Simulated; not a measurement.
# 3 H2O + 3 CS2 in a periodic box: molecular dynamics, part 2 of 3

Aim: see how the packed molecules move, order and perhaps react. The start is relaxed first. Runs: 300 steps of 0.5 fs under a Langevin thermostat at 350 K; 200 steps of 1.5 fs under a Nosé-Hoover thermostat at 350 K. The molecules were packed at random to 1.503 g/cm³.

DFT LDA, plane waves, PAW, scalar-relativistic, no spin polarisation. Earlier steps stand in the parts before.

### 6 Frames and traces

The trajectory, every 16 steps (energies from step 0); msd is the mean square displacement from the start, the centre of mass held:

| time (fs) | T (K) | potential energy change (meV/atom) | msd H (Å²) | msd O (Å²) | msd S (Å²) | msd C (Å²) |
| --- | --- | --- | --- | --- | --- | --- |
| 0.0 | 331 | 0.0 | 0.000 | 0.000 | 0.000 | 0.000 |
| 8.0 | 242 | 13.0 | 0.020 | 0.003 | 0.002 | 0.004 |
| 16.0 | 161 | 20.9 | 0.057 | 0.009 | 0.004 | 0.013 |
| 24.0 | 185 | 23.6 | 0.090 | 0.018 | 0.007 | 0.014 |
| 32.0 | 277 | 21.8 | 0.123 | 0.033 | 0.010 | 0.009 |
| 40.0 | 259 | 19.3 | 0.127 | 0.048 | 0.013 | 0.006 |
| 48.0 | 313 | 18.5 | 0.106 | 0.056 | 0.015 | 0.008 |
| 56.0 | 331 | 22.2 | 0.112 | 0.063 | 0.017 | 0.014 |
| 64.0 | 281 | 34.6 | 0.131 | 0.074 | 0.022 | 0.014 |
| 72.0 | 323 | 36.0 | 0.172 | 0.082 | 0.026 | 0.015 |
| 80.0 | 323 | 25.8 | 0.246 | 0.087 | 0.029 | 0.017 |
| 88.0 | 396 | 18.8 | 0.350 | 0.085 | 0.031 | 0.014 |
| 96.0 | 331 | 19.5 | 0.431 | 0.083 | 0.035 | 0.018 |
| 104.0 | 300 | 21.3 | 0.509 | 0.087 | 0.039 | 0.021 |
| 112.0 | 257 | 28.3 | 0.556 | 0.087 | 0.047 | 0.023 |
| 120.0 | 336 | 27.6 | 0.570 | 0.094 | 0.057 | 0.020 |
| 128.0 | 352 | 28.4 | 0.620 | 0.102 | 0.068 | 0.016 |
| 136.0 | 251 | 35.2 | 0.675 | 0.106 | 0.076 | 0.014 |
| 144.0 | 321 | 31.3 | 0.685 | 0.112 | 0.082 | 0.016 |
| 150.0 | 289 | 34.4 | 0.660 | 0.116 | 0.085 | 0.021 |

time (fs), T (K) and a bar:
```
      0.0        331 ########################
      6.5        270 ##############
     13.0        175 
     19.5        196 ###
     26.0        226 ########
     32.5        265 ##############
     39.0        234 #########
     45.5        296 ##################
     52.0        303 ###################
     58.5        308 ####################
     65.0        279 ################
     71.5        320 ######################
     78.5        357 ############################
     85.0        351 ###########################
     91.5        373 ##############################
     98.0        297 ##################
    104.5        312 #####################
    111.0        286 #################
    117.5        312 #####################
    124.0        303 ###################
    130.5        299 ###################
    137.0        240 ##########
    143.5        313 #####################
    150.0        289 #################
```

Pair distribution over the second half of the run:

| r (Å) | g H–H | g H–S | g S–S |
| --- | --- | --- | --- |
| 0.68 | 0.00 | 0.00 | 0.00 |
| 0.84 | 0.00 | 0.00 | 0.00 |
| 1.00 | 0.00 | 0.00 | 0.00 |
| 1.16 | 0.00 | 0.00 | 0.00 |
| 1.32 | 0.03 | 0.00 | 0.00 |
| 1.48 | 6.94 | 0.00 | 0.00 |
| 1.64 | 5.88 | 0.00 | 0.00 |
| 1.80 | 0.04 | 0.00 | 0.00 |
| 1.96 | 0.61 | 0.00 | 0.00 |
| 2.12 | 0.57 | 0.24 | 0.00 |
| 2.28 | 2.23 | 0.85 | 0.00 |
| 2.44 | 1.57 | 0.52 | 0.00 |
| 2.60 | 1.38 | 0.33 | 0.00 |
| 2.76 | 1.07 | 1.06 | 0.00 |
| 2.92 | 0.52 | 0.95 | 0.02 |
| 3.08 | 0.38 | 1.45 | 3.66 |
| 3.24 | 1.02 | 1.61 | 1.84 |

First peaks of g(r) (not always the tallest), and, where a minimum follows, the mean number of second-named atoms round a first-named one up to the next minimum:

| pair | peak (Å) | height | minimum (Å) | neighbours |
| --- | --- | --- | --- | --- |
| H–H | 1.56 | 10.8 | 1.80 | 1.0 |

Maxima of the velocity power spectrum (cm⁻¹, relative height; resolution about 440 cm⁻¹): 220 (100).

### 7 Frames from the trajectory

Extended XYZ, with forces in eV/Å:

```xyz
18
Lattice="6.782 0.000 0.000 0.000 6.782 0.000 0.000 0.000 6.782" Properties=species:S:1:pos:R:3:forces:R:3 pbc="T T T" time_fs=25.0 T=209 dE=0.4314
O     1.875    6.902    5.739    0.203    0.963   -0.435
H     1.605    7.386    4.909    0.058   -0.836    0.708
H     1.441    6.028    5.757   -0.232   -0.052   -0.312
O     1.435    2.547    0.296   -0.062    0.039   -0.087
H     2.230    3.133    0.168   -0.143   -0.278   -0.068
H     1.633    1.669   -0.115    0.058    0.089    0.159
O     3.791    3.793    6.576    0.064   -1.076   -0.026
H     3.906    4.477    5.897    0.062    0.512   -0.433
H     4.026    2.943    6.098    0.045    0.837    0.404
S     4.934    0.235    7.799    0.615    0.551   -0.689
C     5.386    0.883    6.438   -1.026   -0.737    1.050
S     5.611    1.500    5.037    0.386    0.042   -0.426
S     0.358    4.095    4.672   -0.270   -0.069    0.217
C     0.548    4.856    3.327    0.028   -0.581    1.286
S     0.866    5.660    2.080    0.169    0.771   -1.558
S     3.410    2.838    2.593   -0.526    0.185    0.378
C     3.620    4.230    3.249    0.652   -1.674   -1.126
S     4.125    5.581    3.768   -0.080    1.313    0.959
18
Lattice="6.782 0.000 0.000 0.000 6.782 0.000 0.000 0.000 6.782" Properties=species:S:1:pos:R:3:forces:R:3 pbc="T T T" time_fs=50.0 T=295 dE=0.3305
O     1.927    6.999    5.785    1.112    0.093    0.905
H     1.223    7.358    5.246   -0.883    0.045   -0.688
H     1.886    6.028    5.770   -0.353   -0.157   -0.178
O     1.410    2.593    0.373   -0.069   -0.962   -0.158
H     2.249    3.043    0.128    0.358    0.411   -0.081
H     1.620    1.655    0.100   -0.249    0.404    0.214
O     3.809    3.691    6.481   -0.563    1.976    0.406
H     3.902    4.605    6.063    0.009   -1.155    0.319
H     4.283    3.093    5.903    0.604   -0.595   -0.722
S     4.974    0.164    7.801   -0.254    0.107    0.280
C     5.236    0.812    6.426    0.570    0.033   -0.337
S     5.683    1.462    5.073   -0.269   -0.278    0.007
S     0.406    4.029    4.745    0.048    0.556   -0.552
C     0.634    4.833    3.412   -0.005   -0.396    0.794
S     0.937    5.650    2.140   -0.088    0.081   -0.402
S     3.303    2.835    2.623    1.048    1.747    0.719
C     3.865    4.207    3.196   -1.200   -1.177   -0.327
S     4.119    5.632    3.820    0.185   -0.734   -0.199
18
Lattice="6.782 0.000 0.000 0.000 6.782 0.000 0.000 0.000 6.782" Properties=species:S:1:pos:R:3:forces:R:3 pbc="T T T" time_fs=75.0 T=422 dE=0.4626
O     1.915    7.092    5.718    0.986   -0.440    0.350
H     1.003    7.321    5.517   -0.915    0.115   -0.369
H     1.986    6.121    5.607   -0.109    0.167    0.050
O     1.396    2.474    0.419    0.378   -0.063   -0.092
H     2.126    3.129    0.309   -0.011   -0.119   -0.074
H     1.820    1.642    0.072   -0.198    0.194    0.098
O     3.878    3.715    6.427   -0.597    0.284    0.198
H     3.989    4.557    5.925    0.224   -0.301    0.067
H     4.756    3.420    6.712    0.227    0.087    0.069
S     4.947    0.129    7.826    0.153    0.813   -1.208
C     5.284    0.811    6.435   -0.217   -1.188    1.903
S     5.726    1.414    5.090    0.014    0.250   -0.723
S     0.454    4.026    4.782   -0.088    0.029    0.513
C     0.717    4.865    3.510    0.122    0.383   -1.223
S     1.032    5.619    2.175   -0.295   -0.152    0.543
S     3.191    2.869    2.719    0.319   -0.839   -0.248
C     3.821    4.131    3.322   -0.906   -1.063   -0.527
S     4.076    5.508    3.926    0.912    1.842    0.675
18
Lattice="6.782 0.000 0.000 0.000 6.782 0.000 0.000 0.000 6.782" Properties=species:S:1:pos:R:3:forces:R:3 pbc="T T T" time_fs=100.0 T=285 dE=0.3711
O     1.821    7.107    5.633   -0.646   -1.046   -0.518
H     0.994    7.139    5.057    0.818    0.169    0.661
H     1.902    6.133    5.812    0.132    0.651   -0.030
O     1.519    2.518    0.321    0.865    0.863   -0.569
H     2.260    3.075   -0.078   -0.519   -0.414    0.636
H     1.675    1.663   -0.148   -0.120   -0.376    0.029
O     4.023    3.769    6.492    0.144    0.332    0.554
H     4.571    4.370    5.926   -0.339   -0.246    0.333
H     4.241    3.965    7.435   -0.024   -0.103   -0.656
S     4.884    0.230    7.812    0.321    0.194   -0.212
C     5.410    0.772    6.449   -0.438   -0.037   -0.258
S     5.789    1.327    5.038   -0.115   -0.033    0.405
S     0.548    4.069    4.761   -0.573   -0.104    0.261
C     0.690    4.857    3.433    0.748    0.678   -0.937
S     1.101    5.655    2.144   -0.675   -0.398    0.588
S     3.207    2.782    2.870    0.462    1.089    0.205
C     3.682    4.181    3.409    0.175   -0.566   -0.126
S     4.137    5.575    3.982   -0.218   -0.653   -0.366
18
Lattice="6.782 0.000 0.000 0.000 6.782 0.000 0.000 0.000 6.782" Properties=species:S:1:pos:R:3:forces:R:3 pbc="T T T" time_fs=125.0 T=310 dE=0.5694
O     1.868    7.079    5.564    0.158   -1.417   -0.003
H     1.211    7.110    4.836   -0.033    0.271    0.095
H     1.929    6.084    5.694    0.099    1.071    0.099
O     1.550    2.669    0.180   -0.249   -0.030    0.097
H     2.491    2.862    0.069    0.927    0.904    0.093
H     1.566    1.785   -0.223   -0.462   -0.917   -0.232
O     4.199    3.790    6.617    0.152    1.607    0.466
H     4.478    4.229    5.765   -0.222   -0.386    0.527
H     4.261    4.561    7.272   -0.072   -1.212   -0.901
S     4.823    0.464    7.812   -0.259   -0.480    0.400
C     5.300    0.768    6.379    0.582    0.707   -0.973
S     5.836    1.254    4.985   -0.536   -0.146    0.595
S     0.577    4.071    4.703   -0.793   -0.582    0.796
C     0.660    4.793    3.347    1.028    1.065   -0.978
S     1.133    5.615    2.101   -0.729   -0.236    0.080
S     3.194    2.797    2.985   -0.084   -0.824   -0.700
C     3.726    4.190    3.314    0.200    0.264    0.653
S     4.164    5.569    3.889    0.292    0.343   -0.115
18
Lattice="6.782 0.000 0.000 0.000 6.782 0.000 0.000 0.000 6.782" Properties=species:S:1:pos:R:3:forces:R:3 pbc="T T T" time_fs=150.0 T=289 dE=0.6198
O     2.054    7.065    5.556   -0.807    0.275   -0.389
H     1.181    7.015    5.078    0.436    0.415    0.269
H     2.159    6.137    5.793    0.392   -0.605    0.337
O     1.576    2.733    0.037    2.008   -1.238   -0.260
H     2.442    3.237    0.207   -0.885   -0.545   -0.217
H     1.939    1.813   -0.292   -0.846    1.449    0.489
O     4.300    3.922    6.721   -0.544   -1.636    0.254
H     4.150    4.165    5.811    0.003    0.252   -1.232
H     4.406    4.755    7.150    0.342    1.509    0.977
S     4.800    0.565    7.754   -0.077   -0.120   -0.343
C     5.278    0.917    6.313    0.320   -0.177    0.271
S     5.860    1.257    4.909   -0.279    0.181    0.177
S     0.514    3.980    4.656   -0.169    0.406   -0.227
C     0.702    4.755    3.315    0.204    0.329   -0.694
S     1.031    5.508    1.970   -0.392   -0.239    0.795
S     3.132    2.791    3.000    0.133   -0.951   -0.559
C     3.829    4.107    3.327    0.278    2.749    1.105
S     4.229    5.591    3.832   -0.119   -2.055   -0.752
```

On run 1: Against a set 350 K the second half averages 317 K with a spread of 37 K (in equilibrium 18 atoms would scatter by about 67 K, over a far longer run). Over the second half H atoms stand 0.7 Å (root mean square) from where they began, and the farthest move is 1.7 Å.

### 8 Run 2

200 steps of 1.5 fs under a Nosé-Hoover thermostat at 350 K, starting from the last frame of an earlier run, with new velocities.

The input, input.yaml:

```yaml
accuracy: low
crystal:
  lattice:
    - [6.782423, 0.0, 0.0]
    - [0.0, 6.782423, 0.0]
    - [0.0, 0.0, 6.782423]
  atoms:
    - { symbol: O, position: [0.30281186, 1.04169638, 0.81915004] }
    - { symbol: H, position: [0.17411705, 1.03425109, 0.7487066] }
    - { symbol: H, position: [0.31825488, 0.90482196, 0.85419279] }
    - { symbol: O, position: [0.23240314, 0.4029378, 0.00541016] }
    - { symbol: H, position: [0.36007533, 0.47726731, 0.03055329] }
    - { symbol: H, position: [0.28585315, 0.26728262, -0.04299853] }
    - { symbol: O, position: [0.63391769, 0.57826109, 0.99094401] }
    - { symbol: H, position: [0.61188607, 0.61415581, 0.8568131] }
    - { symbol: H, position: [0.64960051, 0.70101629, 1.05426661] }
    - { symbol: S, position: [0.70771893, 0.08335402, 1.14320194] }
    - { symbol: C, position: [0.77816743, 0.13524143, 0.93074885] }
    - { symbol: S, position: [0.86396423, 0.18530135, 0.72378804] }
    - { symbol: S, position: [0.07576192, 0.58683001, 0.6864793] }
    - { symbol: C, position: [0.10354679, 0.70115645, 0.48880399] }
    - { symbol: S, position: [0.15195366, 0.81210952, 0.29049483] }
    - { symbol: S, position: [0.46173602, 0.41156757, 0.4423543] }
    - { symbol: C, position: [0.56447573, 0.60559025, 0.49046823] }
    - { symbol: S, position: [0.62351382, 0.82435775, 0.56502126] }
basis:
  ecutwfc: 420.0
kpoints:
  mp_grid: { grid: [1, 1, 1] }
hamiltonian:
  xc: lda
scf:
  occupations: { method: fermi_dirac, width: 0.05 }
  lower_state_search: "off"
  max_iter: 91
md:
  timestep: 1.5
  n_steps: 200
  ensemble: nvt_nose_hoover
  temperature: 350.0
  initial_velocities: maxwell_boltzmann
  seed: 215390
  nose_hoover: { tau: 200.0, chain_length: 5 }
```

Run with:

```
$ dft run input.yaml --threads 1 --pin off --max-ram 3072MiB --backend cpu --events-out ev --progress --plain --runs-dir out
```

Log, shortened:

```text
Warning: md: disabling space-group detection — thermal motion breaks the input geometry's symmetry, so no spatial operation reduces the k-mesh or symmetrises the density; time reversal is kept, so that k and −k are solved as one point where they differ and the mesh holds both, and exact [...]
Warning: RAYON_NUM_THREADS=1 ignored (pool sized by the plan → 1); use --threads N
[...]
Pseudopotentials: kind: paw
Pseudopotential: O, paw, valence charge 6, recommended cutoff 420 eV (normal), O.paw
Pseudopotential: H, paw, valence charge 1, recommended cutoff 420 eV (normal), H.paw
[...]
md step     6: t =     9.00 fs  T =   315.1 K  F+E_penalty+E_count = -7701.20585386 eV  E_kin = 0.692409 eV  conserved = -7700.51343729 eV  (8 SCF iters)
[...]
md step     9: t =    13.50 fs  T =   321.5 K  F+E_penalty+E_count = -7701.22284777 eV  E_kin = 0.706514 eV  conserved = -7700.51637871 eV  (9 SCF iters)
[...]
md step    12: t =    18.00 fs  T =   301.0 K  F+E_penalty+E_count = -7701.17569632 eV  E_kin = 0.661319 eV  conserved = -7700.51450651 eV  (9 SCF iters)
md step    13: t =    19.50 fs  T =   324.2 K  F+E_penalty+E_count = -7701.23808338 eV  E_kin = 0.712363 eV  conserved = -7700.52589358 eV  (9 SCF iters)
```

### 9 More of the same log: dynamics from the last frame of the run before

The log, continued, shortened:

```text
md step    14: t =    21.00 fs  T =   349.1 K  F+E_penalty+E_count = -7701.29603184 eV  E_kin = 0.767096 eV  conserved = -7700.52916272 eV  (9 SCF iters)
[...]
md step    27: t =    40.50 fs  T =   367.2 K  F+E_penalty+E_count = -7701.33115671 eV  E_kin = 0.806785 eV  conserved = -7700.52542650 eV  (9 SCF iters)
[...]
  atom   4  O     -0.42738169    -0.59110869    -0.05484856
  atom   5  H      0.43916844     0.34379919     0.03115091
  atom   6  H      0.19771765     0.24253495     0.14397583
  atom   7  O      1.01588868    -0.32438061    -1.67960190
  atom   8  H      0.15459097     0.37213818     0.73943079
[...]
--- MD trajectory: 200 steps, t = 0.0 → 300.0 fs ---
  final state: T = 367.6 K   F+E_penalty+E_count = -7701.49473351 eV   E_kin = 0.807836 eV
  conserved energy: peak-to-peak 2.916e-2 eV (1.620e-3 eV/atom) over 300.0 fs
```

It took 4.1 min on 1 thread of Arm Neoverse V1, shared host; peak memory 0.35 GiB.

(Continued in part 3 of 3.)
